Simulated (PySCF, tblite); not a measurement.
# C₇H₇ClSe: geometry, infrared bands and NMR shifts

What infrared bands and NMR shifts should C₇H₇ClSe (`C=C(C)c1ccc(Cl)[se]1`) show?

Computed with tblite 0.8.0 and PySCF 2.14.0, with density-fitted response routines of our own, on a single molecule in the gas phase. Atoms count from 0, in the outputs and in this text.

### 1 Starting geometry

16 atoms, charge 0, multiplicity 1; geometry from: force field or distance geometry start.

Bonds of the start (Å): C0–C1 1.31, C1–C2 1.49, C1–C3 1.46, C3–C4 1.37, C4–C5 1.33, C5–C6 1.36, C6–Cl7 1.76, C6–Se8 2.03, Se8–C3 1.95, C0–H9 1.06, C0–H10 1.09, C2–H11 1.12, C2–H12 1.12, C2–H13 1.12, C4–H14 1.13, C5–H15 1.15.

### 2 Geometry optimisation with GFN2-xTB

What the job is given:

```
{"job": {"kind": "relax", "xc": "GFN2-xTB", "basis": "xTB"}, "charge": 0, "multiplicity": 1}
C     -1.767000     0.092500    -1.580100
C     -1.239200     0.018900    -0.383900
C     -2.090900    -0.074400     0.839500
C      0.223100     0.021500    -0.315800
C      0.999200    -0.061800     0.814500
C      2.324100    -0.052100     0.732300
C      2.982300     0.035000    -0.458900
Cl     4.717300     0.060400    -0.727000
Se     1.469400     0.117400    -1.814000
H     -1.197600     0.157200    -2.471800
H     -2.853300     0.097800    -1.687200
H     -2.187900     0.930000     1.331700
H     -1.672500    -0.746800     1.626300
H     -3.144000    -0.352100     0.581400
H      0.473200    -0.121600     1.812700
H      2.956400    -0.112900     1.688900
```

Run with:

```
> OMP_NUM_THREADS=1 python probes_run.py task.json out
```

One launch serves the whole session: the jobs run in the order shown.

Log:

```text
step      E/eV     max force
  0    -713.06857    5.747
  1    -713.45926    2.384
  2    -713.57409    1.102
  3    -713.66939    1.331
  4    -713.72001    0.924
  5    -713.76238    0.578
  6    -713.79002    0.516
  7    -713.82778    0.436
  8    -713.84637    0.331
  9    -713.85998    0.326
 10    -713.87022    0.297
 11    -713.87794    0.186
 12    -713.88148    0.142
 13    -713.88301    0.111
 14    -713.88423    0.084
 15    -713.88579    0.101
 16    -713.88745    0.116
 17    -713.88874    0.086
 18    -713.88957    0.082
 19    -713.89028    0.073
 20    -713.89106    0.072
 21    -713.89193    0.075
 22    -713.89286    0.083
 23    -713.89385    0.090
 24    -713.89481    0.078
 25    -713.89557    0.071
 26    -713.89609    0.078
 27    -713.89654    0.075
 28    -713.89711    0.072
 29    -713.89787    0.098
 30    -713.89866    0.096
 31    -713.89930    0.058
 32    -713.89986    0.073
 33    -713.90047    0.078
 34    -713.90135    0.099
 35    -713.90260    0.114
 36    -713.90412    0.099
 37    -713.90551    0.086
 38    -713.90646    0.073
 39    -713.90712    0.061
 40    -713.90726    0.081
 41    -713.90782    0.041
 42    -713.90799    0.025
 43    -713.90817    0.026
 44    -713.90826    0.035
 45    -713.90845    0.036
 46    -713.90864    0.040
 47    -713.90888    0.045
 48    -713.90910    0.043
 49    -713.90935    0.039
 50    -713.90961    0.035
 51    -713.90983    0.031
 52    -713.90996    0.027
 53    -713.91004    0.020
 54    -713.91009    0.015
 55    -713.91012    0.010
 56    -713.91014    0.008
```

Step by step: (not every step is listed)

```tsv
step	energy from step 0 (eV)	largest force (eV/Å)
0	0.0000	5.7467
1	-0.3907	2.3838
2	-0.5055	1.1018
3	-0.6008	1.3306
4	-0.6514	0.9241
5	-0.6938	0.5785
6	-0.7215	0.5156
7	-0.7592	0.4357
8	-0.7778	0.3306
12	-0.8129	0.1423
16	-0.8189	0.1160
20	-0.8225	0.0716
24	-0.8262	0.0781
28	-0.8285	0.0720
32	-0.8313	0.0726
36	-0.8356	0.0993
40	-0.8387	0.0813
44	-0.8397	0.0351
48	-0.8405	0.0432
51	-0.8413	0.0311
52	-0.8414	0.0272
53	-0.8415	0.0203
54	-0.8415	0.0154
55	-0.8415	0.0102
56	-0.8416	0.0081
```

Close pairs (by a distance rule), those that changed most:

```tsv
bond	before (Å)	after (Å)	change (Å)
C6–Se8	2.033	1.869	-0.164
C4–C5	1.327	1.413	+0.086
C5–H15	1.148	1.076	-0.072
C3–Se8	1.951	1.892	-0.060
C4–H14	1.130	1.076	-0.054
C6–Cl7	1.756	1.708	-0.048
C2–H11	1.123	1.089	-0.034
C2–H13	1.119	1.086	-0.033
```

The final coordinates are the input of the step that follows.

### 3 Vibrational analysis with GFN2-xTB

What the job is given:

```
{"job": {"kind": "ir", "xc": "GFN2-xTB", "basis": "xTB"}, "charge": 0, "multiplicity": 1}
C     -1.752874     0.064346    -1.629743
C     -1.197284     0.008175    -0.420119
C     -2.030217    -0.067253     0.826894
C      0.242416     0.016541    -0.240001
C      0.934313    -0.017495     0.938657
C      2.344091    -0.004950     0.838059
C      2.806673     0.038553    -0.437701
Cl     4.448278     0.060583    -0.909240
Se     1.435075     0.072682    -1.707143
H     -1.145803     0.119107    -2.522581
H     -2.819180     0.057423    -1.769807
H     -1.828449     0.787830     1.469585
H     -1.798673    -0.973939     1.382941
H     -3.086702    -0.073270     0.574678
H      0.447498    -0.049846     1.897896
H      2.993238    -0.029542     1.696215
```

Log:

```text
mode    cm-1     km/mol
  1      46.6      0.00
  2      77.0      0.00
  3     138.8      0.04
  4     185.8      0.40
  5     218.0      1.98
  6     245.7      0.70
  7     283.8      1.01
  8     326.4      0.03
  9     370.9      3.19
 10     446.8      1.47
 11     482.1      0.01
 12     505.7      4.30
 13     527.9      0.02
 14     591.2      0.93
 15     639.8      4.24
 16     691.8      0.54
 17     789.7     24.54
 18     836.1      0.36
 19     868.3     27.43
 20     883.6     38.52
 21     934.9      6.89
 22     980.1     10.55
 23    1034.0      7.85
 24    1037.1      2.52
 25    1103.8      1.77
 26    1182.5      3.60
 27    1269.8     11.12
 28    1309.3      0.83
 29    1387.5      3.59
 30    1404.6      4.97
 31    1447.6     67.31
 32    1477.8      6.84
 33    1486.4      3.61
 34    1537.3      0.76
 35    1665.8     11.51
 36    3016.4     21.80
 37    3025.7     13.12
 38    3054.4      9.68
 39    3056.9     48.39
 40    3114.6     13.23
 41    3123.7     10.32
 42    3133.8     31.77
```

Which atoms move in the most intense modes:

```tsv
cm⁻¹	km/mol	atoms
790	24.5	H14 48 %, H15 34 %, C4 11 %
868	27.4	H10 39 %, H9 35 %, C0 24 %
884	38.5	C6 58 %
1448	67.3	C5 34 %, C6 25 %, C3 20 %, C4 16 %
3016	21.8	H11 48 %, H12 43 %
3057	48.4	H9 71 %, H13 20 %
3115	13.2	H15 54 %, H14 38 %
3134	31.8	H10 89 %
```

### 4 Shielding tensors: PBE0/pcSseg-1

Settings changed since step 3:

```diff
@@ -1,2 +1,2 @@
-{"job": {"kind": "ir", "xc": "GFN2-xTB", "basis": "xTB"}, "charge": 0, "multiplicity": 1}
+{"job": {"kind": "nmr", "xc": "PBE0", "basis": "pcSseg-1"}, "charge": 0, "multiplicity": 1}
 C     -1.752874     0.064346    -1.629743
```

With the program's defaults for keys left out, this is: GIAO PBE0/pcSseg-1 NMR shielding, non-relativistic, gas phase.

Log:

```text
coarse grid: 67216 points
cycle   1  E = -3131.5374893997  dE =  5.354e-01  |g| = 8.084e-01  |ddm| = 4.407e+00
cycle   2  E = -3131.4742141837  dE =  6.328e-02  |g| = 8.021e-01  |ddm| = 1.118e+00
cycle   3  E = -3131.5780365567  dE = -1.038e-01  |g| = 2.964e-01  |ddm| = 1.009e+00
cycle   4  E = -3131.6009575639  dE = -2.292e-02  |g| = 9.565e-02  |ddm| = 3.985e-01
cycle   5  E = -3131.6029457366  dE = -1.988e-03  |g| = 2.734e-02  |ddm| = 1.100e-01
cycle   6  E = -3131.6031426656  dE = -1.969e-04  |g| = 7.988e-03  |ddm| = 3.857e-02
cycle   7  E = -3131.6031588440  dE = -1.618e-05  |g| = 2.237e-03  |ddm| = 1.055e-02
cycle   8  E = -3131.6031600377  dE = -1.194e-06  |g| = 9.042e-04  |ddm| = 2.866e-03
final grid: 140880 points
cycle   9  E = -3131.6031872598  dE =  4.884e-07  |g| = 1.666e-03  |ddm| = 3.681e-03
cycle  10  E = -3131.6031851394  dE =  2.120e-06  |g| = 3.215e-03  |ddm| = 4.912e-03
cycle  11  E = -3131.6031880171  dE = -2.878e-06  |g| = 2.048e-04  |ddm| = 3.365e-03
cycle  12  E = -3131.6031880275  dE = -1.039e-08  |g| = 2.692e-05  |ddm| = 2.307e-04
cycle  13  E = -3131.6031880277  dE = -1.864e-10  |g| = 1.044e-05  |ddm| = 3.614e-05
converged SCF energy = -3131.6031880277

GIAO shielding tensors (ppm)
atom      isotropic    diamagn.    paramagn.     s11        s22        s33       span
  0 C       69.001     253.779    -184.779    -23.905     92.116    138.790    162.694
  1 C       40.402     257.289    -216.887    -71.608     36.427    156.386    227.993
  2 C      164.545     246.378     -81.833    152.301    154.850    186.486     34.185
  3 C       21.644     259.490    -237.845    -35.688      6.974     93.648    129.336
  4 C       57.621     251.061    -193.440    -13.662     40.705    145.820    159.482
  5 C       52.885     249.264    -196.379    -24.216     54.918    127.952    152.168
  6 C       31.486     257.815    -226.329    -55.544     60.103     89.899    145.443
  7 Cl     727.404    1144.410    -417.005    496.069    725.203    960.942    464.874
  8 Se    1132.014    2995.488   -1863.475    714.477   1332.588   1348.975    634.498
  9 H       26.151      32.216      -6.064     21.831     24.790     31.833     10.001
 10 H       26.580      29.745      -3.165     24.322     24.899     30.519      6.197
 11 H       29.522      29.399       0.123     25.261     28.432     34.872      9.610
 12 H       29.548      29.414       0.134     25.314     28.460     34.871      9.557
 13 H       29.710      28.291       1.419     25.265     28.559     35.307     10.042
 14 H       24.968      32.909      -7.941     21.296     25.763     27.847      6.551
 15 H       24.919      29.965      -5.047     21.514     24.051     29.191      7.677
```

Wall time 81 s (1 thread of Arm Neoverse N1, shared host); peak memory 0.94 GiB.

The references, computed at this level on geometries of the same kind, shield at (ppm): 1H TMS 31.72, 13C TMS 186.9, 77Se Me2Se 1758, 35Cl HCl 950. Their shielding less the atom's gives the shift. The references are single molecules in the gas phase. Atoms listed in one row are averaged.

```tsv
atoms	environment	σ (ppm)	δ (ppm)
C3	substituted aromatic carbon	21.6	165.3
C6	aromatic carbon bearing chlorine	31.5	155.4
C1	fully substituted alkene carbon	40.4	146.5
C5	aromatic CH	52.9	134.0
C4	aromatic CH	57.6	129.3
C0	terminal =CH2 carbon	69.0	117.9
C2	allylic methyl carbon	164.5	22.4
H15	hydrogen on an aromatic CH	24.92	6.80
H14	hydrogen on an aromatic CH	24.97	6.75
H9	hydrogen on a terminal =CH2 carbon	26.15	5.57
H10	hydrogen on a terminal =CH2 carbon	26.58	5.14
H11, H12, H13	hydrogen on an allylic methyl carbon	29.59	2.12
Cl7	chlorine bonded to C	727	222
Se8	selenium bonded to 2 C, in a 5-membered ring	1132	626
```

Charges from the same density, by scheme (e):

```tsv
atoms	Mulliken	IAO	Hirshfeld	ESP fit
C0	-0.07	-0.33	-0.12	-0.69
C1	-0.33	0.03	0.00	0.47
C2	-0.14	-0.42	-0.11	-0.52
C3	-0.27	-0.16	-0.04	-0.34
C4	-0.06	-0.18	-0.07	0.05
C5	0.11	-0.19	-0.09	-0.27
C6	-0.32	-0.20	-0.04	-0.05
Cl7	-0.05	0.02	-0.02	-0.01
Se8	0.31	0.36	0.15	0.10
```

Mayer bond orders: C0–C1 1.94, C1–C2 1.09, C1–C3 1.02, C3–C4 1.55, C4–C5 1.26, C5–C6 1.47, C6–Cl7 1.06, C6–Se8 1.12, Se8–C3 1.12.

Ring of atoms C3, C4, C5, C6, Se8: NICS(0) -9.9, NICS(1) -8.2, NICS(1)zz -15.4 ppm (means of both faces).

### 5 What came out

| quantity | value |
| --- | --- |
| strongest single infrared mode (GFN2-xTB) | 1448 cm⁻¹, 67 km/mol |
| zero-point energy (GFN2-xTB) | 71.4 kcal/mol |
| 13C shifts against TMS (PBE0/pcSseg-1) | 165.3, 155.4, 146.5, 134.0, 129.3, 117.9, 22.4 ppm |
| 1H shifts against TMS (PBE0/pcSseg-1, means over atoms taken as alike) | 6.80, 6.75, 5.57, 5.14, 2.12 ppm |
| 35Cl shifts against HCl (PBE0/pcSseg-1) | 222 ppm |
| 77Se shifts against Me2Se (PBE0/pcSseg-1) | 626 ppm |

**Reading.** The optimisation took 56 steps and gained 0.842 eV; among the close pairs (by a distance rule), C6–Se8 changed most, from 2.033 to 1.869 Å. All 42 modes are real, so the xTB geometry is a minimum. The strongest single mode, at 1448 cm⁻¹, is spread over several atoms, C5, C6, C3, C4 among them. GFN2-xTB is a fitted tight-binding method: band positions and strengths are rough. Its intensities can rank the bands wrongly. At PBE0/pcSseg-1: Shielding is most anisotropic at Se8 (span 634 ppm, paramagnetic term -1863 ppm). NICS(1)zz of -15 ppm above the planar ring from C3 marks a diatropic (aromatic) ring current. Spin-orbit coupling is left out, which matters for shieldings and couplings at and beside the heavy atoms.
